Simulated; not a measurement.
# CuPd3: the cost of one run

Computed with an electronic-structure code (DFT PBE, scalar-relativistic, plane waves, PAW, unless a step's input says otherwise).

## (1) The starting structure

The structure is tetragonal, space group I4/mmm (No. 139). The conventional cell has a = 3.811 Å, b = 3.811 Å, c = 7.824 Å, α = 90.00°, β = 90.00°, γ = 90.00°. Cu (site symmetry 4/mmm) has 12 Pd at 2.69 to 2.73 Å as nearest neighbours. Pd (site symmetry -4m2) is surrounded by 8 Pd at 2.69 to 2.73 Å and 4 Cu at 2.73 Å. Pd (site symmetry 4/mmm) is surrounded by 4 Cu at 2.69 Å and 8 Pd at 2.73 Å.

Coordinates:

```cif
data_structure
_symmetry_space_group_name_H-M 'I4/mmm'
_symmetry_Int_Tables_number 139
_cell_length_a 3.8106
_cell_length_b 3.8106
_cell_length_c 7.8244
_cell_angle_alpha 90.000
_cell_angle_beta 90.000
_cell_angle_gamma 90.000
_cell_volume 113.62
loop_
_atom_site_label
_atom_site_type_symbol
_atom_site_symmetry_multiplicity
_atom_site_Wyckoff_symbol
_atom_site_fract_x
_atom_site_fract_y
_atom_site_fract_z
_atom_site_occupancy
Cu1 Cu 2 a 0.00000 0.00000 0.00000 1
Pd1 Pd 4 d 0.00000 0.50000 0.25000 1
Pd2 Pd 2 b 0.50000 0.50000 0.00000 1
```

The structure comes from the Materials Project (structure only).

## (2) A change within the space group

What differs from the listed cell: strain xx, yy, zz, yz, xz, xy = +1.4, +1.4, -4.6, +0.0, +0.0, +0.0 %.

input.yaml

```yaml
crystal:
  lattice:
    - [-1.9321460031, 1.9321460031, 3.7325323605]
    - [1.9321460031, -1.9321460031, 3.7325323605]
    - [1.9321460031, 1.9321460031, -3.7325323605]
  atoms:
    - { symbol: Cu, position: [0.0, 0.0, 0.0] }
    - { symbol: Pd, position: [0.75, 0.25, 0.5] }
    - { symbol: Pd, position: [0.25, 0.75, 0.5] }
    - { symbol: Pd, position: [0.5, 0.5, 0.0] }
basis:
  ecutwfc: 420
kpoints:
  mp_grid: { grid: [16, 16, 16] }
hamiltonian:
  xc: pbe
scf:
  occupations: { method: gaussian, width: 0.1 }
output:
  forces: true
  stress: true
  eigenvalues: true
```

Q: Estimate wall time and peak memory on 1 thread of an x86-64 CPU, shared host.

About 20 s, with a peak of 0.84 GiB.
